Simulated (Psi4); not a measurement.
# CH3BFNO (SMILES NC1(F)BO1): DSD-PBEP86/6-31G(d) (density fitting for correlation, spherical functions)

What is the vertical ionisation energy of CH3BFNO at DSD-PBEP86/6-31G* (density fitting for correlation, spherical functions)? 

The calculation is run with Psi4 1.11.

4 further runs of the same task are left out: 3 that didn't finish, 1 set aside as unsound or not needed.

**1. The system as given**

The species is CH3BFNO (8 atoms), meant as a singlet with charge 0. SMILES: `NC1(F)BO1`. The coordinates come from a PBE0-D4/def2-TZVP relaxation. This is one conformer, not always the lowest.

Bond lengths: N1–C2 1.387 Å, C2–F3 1.372 Å, C2–B4 1.510 Å, C2–O5 1.462 Å, B4–O5 1.335 Å, N1–H6 1.009 Å, N1–H7 1.013 Å, B4–H8 1.182 Å. Some angles: N1–C2–F3 113.8°, N1–C2–B4 127.1°, N1–C2–O5 115.3°, F3–C2–B4 118.6°, F3–C2–O5 108.3°, B4–C2–O5 53.3°, C2–B4–O5 61.5°, C2–O5–B4 65.2°, C2–N1–H6 112.2°, C2–N1–H7 112.6°.

**2. The energy at DSD-PBEP86/6-31G(d) (density fitting for correlation, spherical functions)**

File input.json:

```json
{
 "schema_name": "qcschema_input",
 "schema_version": 1,
 "molecule": {
  "schema_name": "qcschema_molecule",
  "schema_version": 2,
  "symbols": ["N", "C", "F", "B", "O", "H", "H", "H"],
  "geometry": [-0.81447196, 2.17016148, 0.34884344, 0.10223418, -0.11565124, -0.54726469, 0.23073556, -0.25076666, -3.13373283, 0.63797154, -2.47024999, 0.97339793, 2.54527212, -0.89384046, 0.48244708, -2.72026076, 2.21116854, 0.3994881, -0.14229638, 3.66909224, -0.63532592, 0.33485947, -4.42781728, 2.00670017],
  "molecular_charge": 0,
  "molecular_multiplicity": 1,
  "fix_symmetry": "c1"
 },
 "driver": "energy",
 "model": {
  "method": "dsd-pbep86",
  "basis": "6-31G*"
 },
 "keywords": {
  "puream": true,
  "e_convergence": 1e-09,
  "d_convergence": 1e-08,
  "scf_type": "pk",
  "dft_radial_points": 99,
  "dft_spherical_points": 590,
  "num_frozen_docc": 5
 }
}
```

Launch:

```sh
$ psi4 --qcschema input.json -n 1 --memory 2200MB
```

stdout:

```text
[...]
  Running in c1 symmetry.
[...]
  Nuclear repulsion =  167.411286307521351
[...]
  Multiplicity = 1
[...]
  Nalpha       = 19
  Nbeta        = 19
[...]
    Number of basis functions: 76
[...]
   @RKS iter   1:  -293.49894512718743   -5.16982e-01   6.86772e-03 ADIIS/DIIS
[...]
   @RKS iter  12:  -293.61279027423234   -1.53477e-11   9.24509e-09 DIIS
[...]
    Orbital Energies [Eh]
    ---------------------
    Doubly Occupied:
       1A    -25.727736     2A    -20.105198     3A    -15.137847
       4A    -11.011497     5A     -7.343266     6A     -1.474815
       7A     -1.303704     8A     -1.111858     9A     -0.796337
      10A     -0.696438    11A     -0.666515    12A     -0.640958
      13A     -0.610548    14A     -0.571221    15A     -0.553601
      16A     -0.501635    17A     -0.475175    18A     -0.391045
      19A     -0.375861
[...]
  @RKS Final Energy:  -293.61279027423234
   => Energetics <=
    Nuclear Repulsion Energy =            167.4112863075213511
    One-Electron Energy =                -735.6038631035930848
    Two-Electron Energy =                 285.0079741806457605
    DFT Exchange-Correlation Energy =     -10.4281876588063565
    Empirical Dispersion Energy =           0.0000000000000000
    VV10 Nonlocal Energy =                  0.0000000000000000
    Total Energy =                       -293.6127902742323386
[...]
 Multipole Moments:
 ------------------------------------------------------------------------------------
     Multipole            Electronic (a.u.)      Nuclear  (a.u.)        Total (a.u.)
 ------------------------------------------------------------------------------------
 L = 1.  Multiply by 2.5417464519 to convert [e a0] to [Debye]
 Dipole X            :          1.0770265           -1.9382319           -0.8612054
 Dipole Y            :         -2.0856140            2.1889004            0.1032863
 Dipole Z            :         -2.0410910            2.2175884            0.1764975
 Magnitude           :                                                    0.8851520
[...]
```

The result, in JSON:

```text
{
 "driver": "energy",
 "model": {
  "method": "dsd-pbep86",
  "basis": "6-31G*"
 },
 "success": true,
 "return_result": -293.98533185825744,
 "properties": {
  "calcinfo_nbasis": 76,
  "calcinfo_nmo": 76,
  "calcinfo_nalpha": 19,
  "calcinfo_nbeta": 19,
  "calcinfo_natom": 8,
  "nuclear_repulsion_energy": 167.41128630752135,
  "return_energy": -293.98533185825744,
  "scf_one_electron_energy": -735.6038631035931,
  "scf_two_electron_energy": 285.00797418064576,
  "scf_xc_energy": -10.428187658806356,
  "scf_dipole_moment": [-0.8612053734244343, 0.10328634165765926, 0.17649746274816547],
  "scf_total_energy": -293.61279027423234,
  "scf_iterations": 12
 }
}
```

It took 17 s on 1 thread of AMD EPYC 7R43 (Zen 3), shared host; peak memory 1.1 GiB.

**3. The doublet cation at the same level**

File calc.py:

```python
import psi4

psi4.set_memory(2200000000)
psi4.set_num_threads(1)
psi4.core.set_output_file('output.dat', False)

mol = psi4.geometry("""
1 2
N     -0.81447196     2.17016148     0.34884344
C      0.10223418    -0.11565124    -0.54726469
F      0.23073556    -0.25076666    -3.13373283
B      0.63797154    -2.47024999     0.97339793
O      2.54527212    -0.89384046     0.48244708
H     -2.72026076     2.21116854     0.39948810
H     -0.14229638     3.66909224    -0.63532592
H      0.33485947    -4.42781728     2.00670017
units bohr
symmetry c1
no_reorient
no_com
""")

psi4.set_options({
    'basis': '6-31G*',
    'reference': 'uks',
    'puream': True,
    'e_convergence': 1e-09,
    'd_convergence': 1e-08,
    'scf_type': 'pk',
    'dft_radial_points': 99,
    'dft_spherical_points': 590,
    'num_frozen_docc': 5,
    'maxiter': 100,
})

E, wfn = psi4.energy('dsd-pbep86', return_wfn=True)
print('E =', round(E, 9))
for k, v in sorted(psi4.core.scalar_variables().items()):
    print(f'{k:45s} {v:18.10f}')
```

Launch:

```sh
$ python calc.py
```

output.dat:

```text
[...]
  Running in c1 symmetry.
[...]
  Nuclear repulsion =  167.411286307521351
[...]
  Multiplicity = 2
[...]
  Nalpha       = 19
  Nbeta        = 18
[...]
    Number of basis functions: 76
[...]
   @UKS iter   1:  -293.09985100111066   -1.17888e-01   7.02110e-03 DIIS/ADIIS
[...]
   @UKS iter  22:  -293.23114783178687   -4.32010e-12   5.94429e-09 DIIS
[...]
   @S^2 Observed:                7.618277576E-01
[...]
    Orbital Energies [Eh]
    ---------------------
    Alpha Occupied:
       1A    -26.019190     2A    -20.445190     3A    -15.384171
       4A    -11.352179     5A     -7.666823     6A     -1.761363
       7A     -1.636967     8A     -1.374193     9A     -1.116650
      10A     -0.997206    11A     -0.948537    12A     -0.933091
      13A     -0.882086    14A     -0.845080    15A     -0.831160
      16A     -0.790280    17A     -0.781201    18A     -0.718278
      19A     -0.634980
    Alpha Virtual:
      20A     -0.197607    21A     -0.083773    22A     -0.037317
      23A     -0.022795    24A      0.015818    25A      0.024887
[...]
  @UKS Final Energy:  -293.23114783178687
   => Energetics <=
    Nuclear Repulsion Energy =            167.4112863075213511
    One-Electron Energy =                -724.7531001315543335
    Two-Electron Energy =                 274.4192988038450949
    DFT Exchange-Correlation Energy =     -10.3086328115989438
    Empirical Dispersion Energy =           0.0000000000000000
    VV10 Nonlocal Energy =                  0.0000000000000000
    Total Energy =                       -293.2311478317868705
[...]
 Multipole Moments:
 ------------------------------------------------------------------------------------
     Multipole            Electronic (a.u.)      Nuclear  (a.u.)        Total (a.u.)
 ------------------------------------------------------------------------------------
 L = 1.  Multiply by 2.5417464519 to convert [e a0] to [Debye]
 Dipole X            :        -18.3917313           18.0130584           -0.3786729
 Dipole Y            :          5.1430422           -5.8092072           -0.6661649
 Dipole Z            :         18.8081792          -18.5478509            0.2603284
 Magnitude           :                                                    0.8092835
[...]
```

Standard output:

```text
E = -293.598394158
CURRENT ENERGY                                   -293.5983941580
CURRENT REFERENCE ENERGY                         -293.2311478318
DD SOLVATION ENERGY                                 0.0000000000
DFT FUNCTIONAL TOTAL ENERGY                      -293.2311478318
DFT TOTAL ENERGY                                 -293.5983941580
DFT VV10 ENERGY                                     0.0000000000
DFT XC ENERGY                                     -10.3086328116
DOUBLE-HYBRID CORRECTION ENERGY                    -0.3672463262
DSD-PBEP86 DOUBLE-HYBRID CORRECTION ENERGY         -0.3672463262
DSD-PBEP86 TOTAL ENERGY                          -293.5983941580
GRID ELECTRONS ALPHA                               19.0000002352
GRID ELECTRONS BETA                                18.0000002691
GRID ELECTRONS TOTAL                               37.0000005043
NUCLEAR REPULSION ENERGY                          167.4112863075
ONE-ELECTRON ENERGY                              -724.7531001316
PCM POLARIZATION ENERGY                             0.0000000000
PE ENERGY                                           0.0000000000
SCF ITERATION ENERGY                             -293.2311478318
SCF ITERATIONS                                     22.0000000000
SCF TOTAL ENERGY                                 -293.2311478318
TWO-ELECTRON ENERGY                               274.4192988038
XC GRID RADIAL POINTS                              99.0000000000
XC GRID SPHERICAL POINTS                          590.0000000000
XC GRID TOTAL POINTS                           441496.0000000000
```

Run time: 41 s. Hardware: 1 thread of AMD EPYC 7R43 (Zen 3), shared host; peak memory 1.1 GiB.

**4. Results**

Level: DSD-PBEP86/6-31G* (density fitting for correlation, spherical functions), 5 core orbitals frozen.

| quantity | value |
| --- | --- |
| singlet CH3BFNO: total energy | -293.98533 Eh |
| singlet CH3BFNO: HOMO energy (SCF part's orbitals) | -10.23 eV |
| singlet CH3BFNO: LUMO energy (SCF part's orbitals) | 2.11 eV |
| singlet CH3BFNO: HOMO–LUMO gap (SCF part's orbitals) | 12.34 eV |
| doublet cation: total energy | -293.59839 Eh |
| doublet cation: HOMO energy (SCF part's orbitals) (highest over α and β) | -17.12 eV |
| doublet cation: LUMO energy (SCF part's orbitals) (lowest over α and β) | -10.52 eV |
| doublet cation: ⟨S²⟩ | 0.762 |
| vertical ionisation energy (to the doublet cation) | 10.529 eV |

The vertical ionisation energy comes to 10.53 eV (243 kcal/mol). The negative HOMO energy of the first species, 10.23 eV, lies 0.30 eV below that difference.
